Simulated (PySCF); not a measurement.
# C₄H₄F₂O: core binding energies at several levels of theory, part 2 of 4

PySCF 2.14.0. Atoms count from 0. Earlier steps stand in the parts before.

### 5 X-ray photoelectron lines: PBE0, X2C

The job: settings as JSON, then the geometry in Å.

```
{"job": {"kind": "xps", "xc": "PBE0"}, "charge": 0, "multiplicity": 1}
F      1.132085    -0.290628     1.726397
C      0.135917    -0.478598     0.811007
C      0.613422    -0.884384    -0.546489
C      0.055494    -0.056500    -1.430577
O     -0.733229     0.913324    -0.889935
C     -0.584441     0.862066     0.502379
F      0.182052     1.898692     0.905982
H     -0.570961    -1.213184     1.238563
H      1.256650    -1.734819    -0.760690
H      0.113709    -0.041070    -2.519086
H     -1.578592     0.969266     0.961531
```

Method: delta-SCF UKS PBE0, pcX-2 on the ionised atom, pcseg-1 elsewhere, spin-free X2C.

Standard output:

```text
ground state, core basis on atom 0 (F), 149 functions
  cycle   1  E = -429.40457999  |g| = 7.68e-01
  cycle   2  E = -429.29773571  |g| = 1.14e+00
  cycle   3  E = -429.50623141  |g| = 7.42e-02
  cycle   4  E = -429.50690553  |g| = 4.28e-02
  cycle   5  E = -429.50729765  |g| = 1.17e-02
  cycle   6  E = -429.50732526  |g| = 5.15e-03
  cycle   7  E = -429.50733088  |g| = 9.67e-04
  cycle   8  E = -429.50733057  |g| = 2.34e-04
  E(ground) = -429.50722641 Eh
hole in F 1s of atom 0
  cycle   1  E = -403.18266266  |g| = 2.60e+00
  cycle   2  E = -402.90146569  |g| = 2.22e+00
  cycle   3  E = -403.93152053  |g| = 5.82e-01
  cycle   4  E = -404.02638379  |g| = 3.50e-01
  cycle   5  E = -404.08090503  |g| = 9.35e-02
  cycle   6  E = -404.08434163  |g| = 3.36e-02
  cycle   7  E = -404.08484720  |g| = 5.35e-03
  cycle   8  E = -404.08485874  |g| = 2.50e-03
  cycle   9  E = -404.08486194  |g| = 6.18e-04
  cycle  10  E = -404.08486138  |g| = 2.45e-04
  E(ion) = -404.08488856 Eh   <S^2> = 0.7561   hole on atom = 1.000   binding energy = 691.777 eV
ground state, core basis on atom 1 (C), 149 functions
  cycle   1  E = -429.46256017  |g| = 9.47e-02
  cycle   2  E = -429.46146174  |g| = 1.12e-01
  cycle   3  E = -429.46344053  |g| = 1.57e-02
  cycle   4  E = -429.46347539  |g| = 5.46e-03
  cycle   5  E = -429.46348356  |g| = 7.24e-04
  cycle   6  E = -429.46348269  |g| = 2.29e-04
  E(ground) = -429.46357694 Eh
hole in C 1s of atom 1
  cycle   1  E = -418.13945655  |g| = 1.52e+00
  cycle   2  E = -417.09326638  |g| = 2.09e+00
  cycle   3  E = -418.60539738  |g| = 4.29e-01
  cycle   4  E = -418.65784094  |g| = 2.61e-01
  cycle   5  E = -418.68335517  |g| = 7.39e-02
  cycle   6  E = -418.68538208  |g| = 2.48e-02
  cycle   7  E = -418.68564462  |g| = 6.61e-03
  cycle   8  E = -418.68566510  |g| = 2.62e-03
  cycle   9  E = -418.68567172  |g| = 9.40e-04
  cycle  10  E = -418.68567235  |g| = 5.16e-04
  cycle  11  E = -418.68567284  |g| = 1.85e-04
  E(ion) = -418.68575946 Eh   <S^2> = 0.7651   hole on atom = 1.000   binding energy = 293.279 eV
ground state, core basis on atom 2 (C), 149 functions
  cycle   1  E = -429.46027401  |g| = 6.21e-02
  cycle   2  E = -429.46023022  |g| = 2.87e-02
  cycle   3  E = -429.46029601  |g| = 2.28e-02
  cycle   4  E = -429.46039169  |g| = 4.32e-03
  cycle   5  E = -429.46039532  |g| = 6.24e-04
  cycle   6  E = -429.46039717  |g| = 1.82e-04
  E(ground) = -429.46020558 Eh
hole in C 1s of atom 2
  cycle   1  E = -418.22708374  |g| = 1.52e+00
  cycle   2  E = -417.62595888  |g| = 1.80e+00
  cycle   3  E = -418.70769569  |g| = 4.58e-01
  cycle   4  E = -418.75887625  |g| = 2.96e-01
  cycle   5  E = -418.79073568  |g| = 5.55e-02
  cycle   6  E = -418.79181038  |g| = 1.76e-02
  cycle   7  E = -418.79194284  |g| = 5.12e-03
  cycle   8  E = -418.79196271  |g| = 2.54e-03
  cycle   9  E = -418.79197240  |g| = 1.32e-03
  cycle  10  E = -418.79197562  |g| = 6.52e-04
  cycle  11  E = -418.79197645  |g| = 2.37e-04
  E(ion) = -418.79175840 Eh   <S^2> = 0.7723   hole on atom = 1.000   binding energy = 290.303 eV
ground state, core basis on atom 3 (C), 149 functions
  cycle   1  E = -429.46134445  |g| = 6.36e-02
  cycle   2  E = -429.46106889  |g| = 4.36e-02
  cycle   3  E = -429.46127563  |g| = 3.19e-02
  cycle   4  E = -429.46152083  |g| = 6.04e-03
  cycle   5  E = -429.46152769  |g| = 4.53e-04
  E(ground) = -429.46137312 Eh
hole in C 1s of atom 3
  cycle   1  E = -418.16080261  |g| = 1.52e+00
  cycle   2  E = -417.41556681  |g| = 1.90e+00
  cycle   3  E = -418.64914110  |g| = 3.98e-01
  cycle   4  E = -418.69387566  |g| = 2.39e-01
  cycle   5  E = -418.71882165  |g| = 7.63e-02
  cycle   6  E = -418.72108168  |g| = 1.92e-02
  cycle   7  E = -418.72130727  |g| = 6.39e-03
  cycle   8  E = -418.72140991  |g| = 4.51e-03
  cycle   9  E = -418.72148640  |g| = 2.94e-03
  cycle  10  E = -418.72153347  |g| = 1.69e-03
  cycle  11  E = -418.72153832  |g| = 7.74e-04
  cycle  12  E = -418.72153907  |g| = 1.79e-04
  E(ion) = -418.72135288 Eh   <S^2> = 0.8058   hole on atom = 1.000   binding energy = 292.251 eV
ground state, core basis on atom 4 (O), 149 functions
  cycle   1  E = -429.48522264  |g| = 9.22e-02
  cycle   2  E = -429.48502346  |g| = 4.56e-02
  cycle   3  E = -429.48502654  |g| = 4.58e-02
  cycle   4  E = -429.48538300  |g| = 5.63e-03
  cycle   5  E = -429.48539084  |g| = 7.94e-04
  cycle   6  E = -429.48539033  |g| = 2.21e-04
  E(ground) = -429.48518919 Eh
hole in O 1s of atom 4
  cycle   1  E = -408.85499592  |g| = 2.24e+00
  cycle   2  E = -408.33521267  |g| = 2.24e+00
  cycle   3  E = -409.56820555  |g| = 5.11e-01
  cycle   4  E = -409.61592235  |g| = 3.53e-01
  cycle   5  E = -409.67279394  |g| = 4.74e-02
  cycle   6  E = -409.67353393  |g| = 1.92e-02
  cycle   7  E = -409.67367293  |g| = 4.38e-03
  cycle   8  E = -409.67368012  |g| = 1.60e-03
  cycle   9  E = -409.67368146  |g| = 4.09e-04
  E(ion) = -409.67344863 Eh   <S^2> = 0.7586   hole on atom = 1.000   binding energy = 539.105 eV
ground state, core basis on atom 5 (C), 149 functions
  cycle   1  E = -429.46464486  |g| = 8.55e-02
  cycle   2  E = -429.46359237  |g| = 9.90e-02
  cycle   3  E = -429.46525194  |g| = 2.37e-02
  cycle   4  E = -429.46533607  |g| = 1.17e-02
  cycle   5  E = -429.46536877  |g| = 8.98e-04
  cycle   6  E = -429.46536880  |g| = 2.11e-04
  E(ground) = -429.46521215 Eh
hole in C 1s of atom 5
  cycle   1  E = -418.09757808  |g| = 1.51e+00
  cycle   2  E = -416.34723773  |g| = 2.44e+00
  cycle   3  E = -418.51734672  |g| = 5.26e-01
  cycle   4  E = -418.60305611  |g| = 3.19e-01
  cycle   5  E = -418.63565615  |g| = 9.24e-02
  cycle   6  E = -418.63834859  |g| = 3.23e-02
  cycle   7  E = -418.63876366  |g| = 1.13e-02
  cycle   8  E = -418.63882210  |g| = 4.07e-03
  cycle   9  E = -418.63883482  |g| = 1.77e-03
  cycle  10  E = -418.63883731  |g| = 1.07e-03
  cycle  11  E = -418.63883836  |g| = 3.00e-04
  E(ion) = -418.63868747 Eh   <S^2> = 0.7665   hole on atom = 1.000   binding energy = 294.605 eV
ground state, core basis on atom 6 (F), 149 functions
  cycle   1  E = -429.50656718  |g| = 1.12e-01
  cycle   2  E = -429.50631303  |g| = 5.85e-02
  cycle   3  E = -429.50646201  |g| = 4.96e-02
  cycle   4  E = -429.50681349  |g| = 2.98e-03
  cycle   5  E = -429.50681490  |g| = 9.46e-04
  cycle   6  E = -429.50681490  |g| = 2.48e-04
  E(ground) = -429.50685937 Eh
hole in F 1s of atom 6
  cycle   1  E = -403.17281511  |g| = 2.60e+00
  cycle   2  E = -402.97352874  |g| = 2.18e+00
  cycle   3  E = -403.95974885  |g| = 5.36e-01
  cycle   4  E = -404.02578135  |g| = 3.44e-01
  cycle   5  E = -404.06927837  |g| = 7.60e-02
  cycle   6  E = -404.07118773  |g| = 3.15e-02
  cycle   7  E = -404.07163566  |g| = 9.23e-03
  cycle   8  E = -404.07167808  |g| = 2.03e-03
  cycle   9  E = -404.07167960  |g| = 3.77e-04
  E(ion) = -404.07173036 Eh   <S^2> = 0.7558   hole on atom = 1.000   binding energy = 692.125 eV
```

It took 61 s on 1 thread of Arm Neoverse V1, shared host; peak memory 0.58 GiB.

Binding energies by hole, beside the orbital energy of the ground state; the difference holds orbital relaxation and, for a density functional, its self-interaction error:

| hole | stands for | environment | ΔSCF (eV) | −ε (eV) | ⟨S²⟩ |
| --- | --- | --- | --- | --- | --- |
| F1s on F0 | F0 | fluorine on an sp3 carbon | 691.78 | 674.5 | 0.756 |
| C1s on C1 | C1 | allylic sp3 CH bonded to F | 293.28 | 281.2 | 0.765 |
| C1s on C2 | C2 | β carbon of an enol-ether or enamine type C=C | 290.30 | 278.7 | 0.772 |
| C1s on C3 | C3 | alkene carbon bearing oxygen | 292.25 | 280.5 | 0.806 |
| O1s on O4 | O4 | ether oxygen | 539.10 | 524.6 | 0.759 |
| C1s on C5 | C5 | sp3 CH bonded to F and O | 294.60 | 282.4 | 0.766 |
| F1s on F6 | F6 | fluorine on an sp3 carbon | 692.13 | 674.8 | 0.756 |

### 6 Core-electron binding energies: PBE, X2C

Settings changed since step 5:

```diff
@@ -1,2 +1,2 @@
-{"job": {"kind": "xps", "xc": "PBE0"}, "charge": 0, "multiplicity": 1}
+{"job": {"kind": "xps", "xc": "PBE"}, "charge": 0, "multiplicity": 1}
 F      1.132085    -0.290628     1.726397
```

With the program's defaults for keys left out, this is: delta-SCF UKS PBE, pcX-2 on the ionised atom, pcseg-1 elsewhere, spin-free X2C.

Standard output:

```text
ground state, core basis on atom 0 (F), 149 functions
  cycle   1  E = -429.39812832  |g| = 7.86e-01
  cycle   2  E = -429.13421879  |g| = 1.50e+00
  cycle   3  E = -429.50031381  |g| = 1.45e-01
  cycle   4  E = -429.50385913  |g| = 7.29e-02
  cycle   5  E = -429.50486539  |g| = 3.29e-02
  cycle   6  E = -429.50513080  |g| = 1.07e-02
  cycle   7  E = -429.50515160  |g| = 3.40e-03
  cycle   8  E = -429.50515618  |g| = 5.35e-04
  cycle   9  E = -429.50515587  |g| = 2.15e-04
  E(ground) = -429.50498041 Eh
hole in F 1s of atom 0
  cycle   1  E = -403.18779961  |g| = 2.61e+00
  cycle   2  E = -401.90150773  |g| = 2.74e+00
  cycle   3  E = -403.53123419  |g| = 1.07e+00
  cycle   4  E = -403.92851276  |g| = 6.08e-01
  cycle   5  E = -404.03920538  |g| = 3.39e-01
  cycle   6  E = -404.09081158  |g| = 7.69e-02
  cycle   7  E = -404.09343400  |g| = 1.51e-02
  cycle   8  E = -404.09350290  |g| = 7.51e-03
  cycle   9  E = -404.09352114  |g| = 1.51e-03
  cycle  10  E = -404.09352213  |g| = 4.19e-04
  E(ion) = -404.09354353 Eh   <S^2> = 0.7550   hole on atom = 1.000   binding energy = 691.480 eV
ground state, core basis on atom 1 (C), 149 functions
  cycle   1  E = -429.45985932  |g| = 1.04e-01
  cycle   2  E = -429.45702632  |g| = 1.50e-01
  cycle   3  E = -429.46061624  |g| = 3.15e-02
  cycle   4  E = -429.46069938  |g| = 1.97e-02
  cycle   5  E = -429.46079160  |g| = 2.83e-03
  cycle   6  E = -429.46079347  |g| = 5.45e-04
  cycle   7  E = -429.46079387  |g| = 1.63e-04
  E(ground) = -429.46089401 Eh
hole in C 1s of atom 1
  cycle   1  E = -418.15585638  |g| = 1.53e+00
  cycle   2  E = -415.03664453  |g| = 2.95e+00
  cycle   3  E = -418.29219257  |g| = 1.00e+00
  cycle   4  E = -418.58780272  |g| = 5.66e-01
  cycle   5  E = -418.68654778  |g| = 1.99e-01
  cycle   6  E = -418.69651909  |g| = 1.30e-01
  cycle   7  E = -418.70399888  |g| = 2.91e-02
  cycle   8  E = -418.70431256  |g| = 7.49e-03
  cycle   9  E = -418.70432879  |g| = 3.47e-03
  cycle  10  E = -418.70433447  |g| = 6.26e-04
  cycle  11  E = -418.70433409  |g| = 3.05e-04
  E(ion) = -418.70442525 Eh   <S^2> = 0.7620   hole on atom = 1.000   binding energy = 292.698 eV
ground state, core basis on atom 2 (C), 149 functions
  cycle   1  E = -429.45776613  |g| = 7.80e-02
  cycle   2  E = -429.45734177  |g| = 5.62e-02
  cycle   3  E = -429.45745245  |g| = 5.00e-02
  cycle   4  E = -429.45787864  |g| = 1.78e-02
  cycle   5  E = -429.45795458  |g| = 2.65e-03
  cycle   6  E = -429.45795492  |g| = 5.04e-04
  cycle   7  E = -429.45795466  |g| = 9.38e-05
  E(ground) = -429.45769909 Eh
hole in C 1s of atom 2
  cycle   1  E = -418.24129108  |g| = 1.53e+00
  cycle   2  E = -416.78666169  |g| = 2.33e+00
  cycle   3  E = -418.61221881  |g| = 6.98e-01
  cycle   4  E = -418.68871643  |g| = 5.54e-01
  cycle   5  E = -418.80057233  |g| = 1.26e-01
  cycle   6  E = -418.80523339  |g| = 5.99e-02
  cycle   7  E = -418.80635423  |g| = 1.42e-02
  cycle   8  E = -418.80643269  |g| = 4.54e-03
  cycle   9  E = -418.80644295  |g| = 1.42e-03
  cycle  10  E = -418.80644315  |g| = 5.57e-04
  cycle  11  E = -418.80644377  |g| = 1.99e-04
  E(ion) = -418.80615480 Eh   <S^2> = 0.7660   hole on atom = 1.000   binding energy = 289.843 eV
ground state, core basis on atom 3 (C), 149 functions
  cycle   1  E = -429.45885948  |g| = 7.88e-02
  cycle   2  E = -429.45758862  |g| = 7.72e-02
  cycle   3  E = -429.45794269  |g| = 6.65e-02
  cycle   4  E = -429.45903505  |g| = 2.09e-02
  cycle   5  E = -429.45911797  |g| = 1.61e-03
  cycle   6  E = -429.45911925  |g| = 5.79e-04
  cycle   7  E = -429.45911960  |g| = 1.23e-04
  E(ground) = -429.45891453 Eh
hole in C 1s of atom 3
  cycle   1  E = -418.17849478  |g| = 1.53e+00
  cycle   2  E = -415.56187266  |g| = 2.85e+00
  cycle   3  E = -418.53476416  |g| = 7.15e-01
  cycle   4  E = -418.60565083  |g| = 6.05e-01
  cycle   5  E = -418.71272675  |g| = 2.40e-01
  cycle   6  E = -418.73317618  |g| = 1.06e-01
  cycle   7  E = -418.73820579  |g| = 3.27e-02
  cycle   8  E = -418.73864867  |g| = 9.93e-03
  cycle   9  E = -418.73868934  |g| = 3.41e-03
  cycle  10  E = -418.73869612  |g| = 1.23e-03
  cycle  11  E = -418.73869874  |g| = 7.08e-04
  cycle  12  E = -418.73869930  |g| = 3.99e-04
  E(ion) = -418.73845692 Eh   <S^2> = 0.7777   hole on atom = 1.000   binding energy = 291.719 eV
ground state, core basis on atom 4 (O), 149 functions
  cycle   1  E = -429.48222457  |g| = 1.15e-01
  cycle   2  E = -429.48122353  |g| = 8.24e-02
  cycle   3  E = -429.48063704  |g| = 9.80e-02
  cycle   4  E = -429.48234609  |g| = 2.07e-02
  cycle   5  E = -429.48245946  |g| = 1.85e-03
  cycle   6  E = -429.48245947  |g| = 7.70e-04
  cycle   7  E = -429.48245934  |g| = 1.36e-04
  E(ground) = -429.48218541 Eh
hole in O 1s of atom 4
  cycle   1  E = -408.86306679  |g| = 2.25e+00
  cycle   2  E = -407.20947295  |g| = 2.89e+00
  cycle   3  E = -409.27597261  |g| = 9.24e-01
  cycle   4  E = -409.43454478  |g| = 7.16e-01
  cycle   5  E = -409.67534041  |g| = 1.44e-01
  cycle   6  E = -409.67977088  |g| = 9.36e-02
  cycle   7  E = -409.68345826  |g| = 1.80e-02
  cycle   8  E = -409.68356612  |g| = 6.22e-03
  cycle   9  E = -409.68358332  |g| = 8.58e-04
  cycle  10  E = -409.68358422  |g| = 3.99e-04
  E(ion) = -409.68327593 Eh   <S^2> = 0.7570   hole on atom = 1.000   binding energy = 538.756 eV
ground state, core basis on atom 5 (C), 149 functions
  cycle   1  E = -429.46185269  |g| = 9.90e-02
  cycle   2  E = -429.45868167  |g| = 1.47e-01
  cycle   3  E = -429.46216406  |g| = 4.82e-02
  cycle   4  E = -429.46237300  |g| = 3.52e-02
  cycle   5  E = -429.46269218  |g| = 3.04e-03
  cycle   6  E = -429.46269348  |g| = 6.93e-04
  cycle   7  E = -429.46269378  |g| = 1.63e-04
  E(ground) = -429.46250727 Eh
hole in C 1s of atom 5
  cycle   1  E = -418.11538789  |g| = 1.52e+00
  cycle   2  E = -413.98530562  |g| = 3.23e+00
  cycle   3  E = -418.25824260  |g| = 9.60e-01
  cycle   4  E = -418.53957621  |g| = 5.91e-01
  cycle   5  E = -418.64500078  |g| = 1.91e-01
  cycle   6  E = -418.65397191  |g| = 1.03e-01
  cycle   7  E = -418.65832372  |g| = 4.22e-02
  cycle   8  E = -418.65918139  |g| = 1.17e-02
  cycle   9  E = -418.65922626  |g| = 4.68e-03
  cycle  10  E = -418.65923511  |g| = 8.12e-04
  cycle  11  E = -418.65923552  |g| = 3.51e-04
  E(ion) = -418.65905618 Eh   <S^2> = 0.7630   hole on atom = 1.000   binding energy = 293.977 eV
ground state, core basis on atom 6 (F), 149 functions
  cycle   1  E = -429.50406534  |g| = 1.41e-01
  cycle   2  E = -429.50294381  |g| = 1.00e-01
  cycle   3  E = -429.50316981  |g| = 9.29e-02
  cycle   4  E = -429.50442860  |g| = 7.53e-03
  cycle   5  E = -429.50443731  |g| = 2.15e-03
  cycle   6  E = -429.50443850  |g| = 1.09e-03
  cycle   7  E = -429.50443822  |g| = 1.64e-04
  E(ground) = -429.50450578 Eh
hole in F 1s of atom 6
  cycle   1  E = -403.17658186  |g| = 2.61e+00
  cycle   2  E = -401.79978993  |g| = 2.77e+00
  cycle   3  E = -403.59206245  |g| = 9.92e-01
  cycle   4  E = -404.00179510  |g| = 4.43e-01
  cycle   5  E = -404.07000883  |g| = 1.56e-01
  cycle   6  E = -404.07715514  |g| = 7.87e-02
  cycle   7  E = -404.07968886  |g| = 1.65e-02
  cycle   8  E = -404.07980067  |g| = 6.83e-03
  cycle   9  E = -404.07982392  |g| = 1.01e-03
  cycle  10  E = -404.07982307  |g| = 3.43e-04
  E(ion) = -404.07989856 Eh   <S^2> = 0.7549   hole on atom = 1.000   binding energy = 691.839 eV
```

It took 33 s on 1 thread of Arm Neoverse V1, shared host; peak memory 0.54 GiB.

Binding energies by hole, beside the orbital energy of the ground state; the difference holds orbital relaxation and, for a density functional, its self-interaction error:

| hole | stands for | environment | ΔSCF (eV) | −ε (eV) | ⟨S²⟩ |
| --- | --- | --- | --- | --- | --- |
| F1s on F0 | F0 | fluorine on an sp3 carbon | 691.48 | 660.5 | 0.755 |
| C1s on C1 | C1 | allylic sp3 CH bonded to F | 292.70 | 271.7 | 0.762 |
| C1s on C2 | C2 | β carbon of an enol-ether or enamine type C=C | 289.84 | 269.3 | 0.766 |
| C1s on C3 | C3 | alkene carbon bearing oxygen | 291.72 | 271.1 | 0.778 |
| O1s on O4 | O4 | ether oxygen | 538.76 | 512.1 | 0.757 |
| C1s on C5 | C5 | sp3 CH bonded to F and O | 293.98 | 272.9 | 0.763 |
| F1s on F6 | F6 | fluorine on an sp3 carbon | 691.84 | 660.8 | 0.755 |

[end of part 2 of 4]
